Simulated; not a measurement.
# PBE0/def2-TZVPPD (core potential) run of AgBr (SMILES [Br][Ag])

What is the electronic atomisation energy of AgBr at PBE0/def2-TZVPPD (core potential)? 

The calculation is run with an electronic-structure code.

**1. The system as given**

AgBr has 2 atoms, charge 0, and is taken as a singlet. SMILES: `[Br][Ag]`. The coordinates come from a PBE0-D4/def2-TZVP relaxation.

Bond lengths: Br1–Ag2 2.409 Å.

**2. A single-point energy at PBE0/def2-TZVPPD (core potential)**

Contents of run.yaml:

```yaml
crystal:
  periodic: [false, false, false]
  atoms:
    - symbol: Br
      position_ang: [1.040000, -0.393400, 0.519100]
    - symbol: Ag
      position_ang: [-1.010500, 0.333200, -0.515000]
basis:
  gaussian:
    orbitals: def2-TZVPPD.json
hamiltonian:
  xc: pbe0
accuracy: high
output: {orbitals: {seedname: orbitals}}
```

The basis set def2-TZVPPD is read from a file made from the Basis Set Exchange's data (not shown).

On the command line:

```console
$ dft run run.yaml --threads 1 --pin off --max-ram 3480MiB --events-out events.jsonl --progress --plain --runs-dir runs
```

Log:

```text
Warning: RAYON_NUM_THREADS=1 ignored (pool sized by the plan → 1); use --threads N
Functional definition: PBE0
  name "PBE0"
  parameter a = 0.25
  parameter kappa = 0.804
  parameter beta = 0.06672455060314922
  exchange = (1 - a)*pbe_x(kappa = kappa, mu = beta*pi^2/3) + a*exact_x
  correlation = pbe_c(beta = beta)
1505 factors; integrals over basis functions are off by at most 4.1e-9 eV
mean field evaluation 1: about -74037.5860 eV, gradient 3.0e1 eV
mean field evaluation 2: about -74036.4900 eV, gradient 4.3e1 eV
mean field evaluation 4: about -74038.9851 eV, gradient 1.2e0 eV
mean field evaluation 8: about -74039.0503 eV, gradient 1.4e-1 eV
mean field evaluation 16: about -74039.0504 eV, gradient 3.8e-5 eV
mean field -74039.05036327 eV, -2720.8849153793 hartree, gradient 1.8e-8 eV, S^2 0.000000; 0 other end points of the search recorded, 0 dependent functions left out
reference -74039.05036641 eV, -2720.8849154948 hartree; 27, 27 occupied and 86, 86 virtual orbitals, 1505 factors
Total energy: -74039.05036641 eV, -2720.8849154948 hartree
```

Wall time 11 s (1 thread of Arm Neoverse V1, shared host); peak memory 0.32 GiB.

**3. The Ag atom at the same level**

Contents of in.yaml:

```yaml
crystal:
  periodic: [false, false, false]
  atoms:
    - {symbol: Ag, position_ang: [0.000000, 0.000000, 0.000000]}
basis:
  gaussian: {orbitals: def2-TZVPPD.json}
magnetization: {spin_polarized: true, initial_magnetization: 1}
hamiltonian: {xc: {name: PBE0}}
accuracy: high
```

The basis set def2-TZVPPD is read from a file made from the Basis Set Exchange's data (not shown).

On the command line:

```console
$ dft run in.yaml --threads 1 --pin off --max-ram 3480MiB --events-out events.jsonl --progress --plain --runs-dir runs
```

Log, cut to the lines that bear on the results:

```text
Warning: RAYON_NUM_THREADS=1 ignored (pool sized by the plan → 1); use --threads N
[... 7 set-up lines as earlier in the session ...]
641 factors; integrals over basis functions are off by at most 1.9e-9 eV
mean field evaluation 1: about -3997.6768 eV, gradient 2.3e1 eV
mean field evaluation 2: about -3996.0050 eV, gradient 3.6e1 eV
mean field evaluation 4: about -3999.1545 eV, gradient 7.9e-1 eV
mean field evaluation 8: about -3999.1622 eV, gradient 2.0e-2 eV
mean field evaluation 16: about -3999.1622 eV, gradient 1.5e-7 eV
mean field -3999.16223025 eV, -146.9665012323 hartree, gradient 7.3e-9 eV, S^2 0.751251; 0 other end points of the search recorded, 0 dependent functions left out
reference -3999.16223234 eV, -146.9665013091 hartree; 10, 9 occupied and 46, 47 virtual orbitals, 641 factors
Total energy: -3999.16223234 eV, -146.9665013091 hartree
```

Wall time 4.2 s (1 thread of Arm Neoverse V1, shared host); peak memory 0.15 GiB.

**4. The Br atom**

Contents of job.yaml:

```yaml
crystal:
  periodic: [false, false, false]
  atoms:
    - {symbol: Br, position_ang: [0.000000, 0.000000, 0.000000]}
basis:
  gaussian:
    orbitals: def2-TZVPPD.json
magnetization:
  spin_polarized: true
  initial_magnetization: 1
hamiltonian:
  xc: pbe0
accuracy: high
```

The basis set def2-TZVPPD is read from a file made from the Basis Set Exchange's data (not shown).

On the command line:

```console
$ dft run job.yaml --threads 1 --pin off --max-ram 3480MiB --events-out events.jsonl --progress --plain --runs-dir runs
```

Log, cut to the lines that bear on the results:

```text
Warning: RAYON_NUM_THREADS=1 ignored (pool sized by the plan → 1); use --threads N
[... 7 set-up lines as earlier in the session ...]
543 factors; integrals over basis functions are off by at most 4.1e-9 eV
mean field evaluation 1: about -70036.8955 eV, gradient 5.0e0 eV
mean field evaluation 2: about -70036.9910 eV, gradient 1.7e0 eV
mean field evaluation 4: about -70036.9960 eV, gradient 5.3e-1 eV
mean field evaluation 8: about -70036.9991 eV, gradient 1.3e-3 eV
mean field evaluation 16: about -70036.9991 eV, gradient 3.6e-8 eV
mean field -70036.99910774 eV, -2573.8122444265 hartree, gradient 3.6e-8 eV, S^2 0.753222; 0 other end points of the search recorded, 0 dependent functions left out
reference -70036.99911072 eV, -2573.8122445360 hartree; 18, 17 occupied and 39, 40 virtual orbitals, 543 factors
Total energy: -70036.99911072 eV, -2573.8122445360 hartree
```

Run time: 2.9 s. Hardware: 1 thread of Arm Neoverse V1, shared host; peak memory 0.13 GiB.

**5. Results**

At PBE0/def2-TZVPPD (core potential):

```
                     quantity           value
       molecule: total energy  -2720.88492 Eh
        molecule: HOMO energy        -7.26 eV
        molecule: LUMO energy        -3.17 eV
      molecule: HOMO–LUMO gap         4.09 eV
        Ag atom: total energy   -146.96650 Eh
                Ag atom: ⟨S²⟩           0.751
        Br atom: total energy  -2573.81224 Eh
                Br atom: ⟨S²⟩           0.753
electronic atomisation energy        2.889 eV
```

What this shows: Taking the molecule apart into free atoms costs 2.89 eV (279 kJ/mol), before zero-point energy and without spin-orbit coupling.
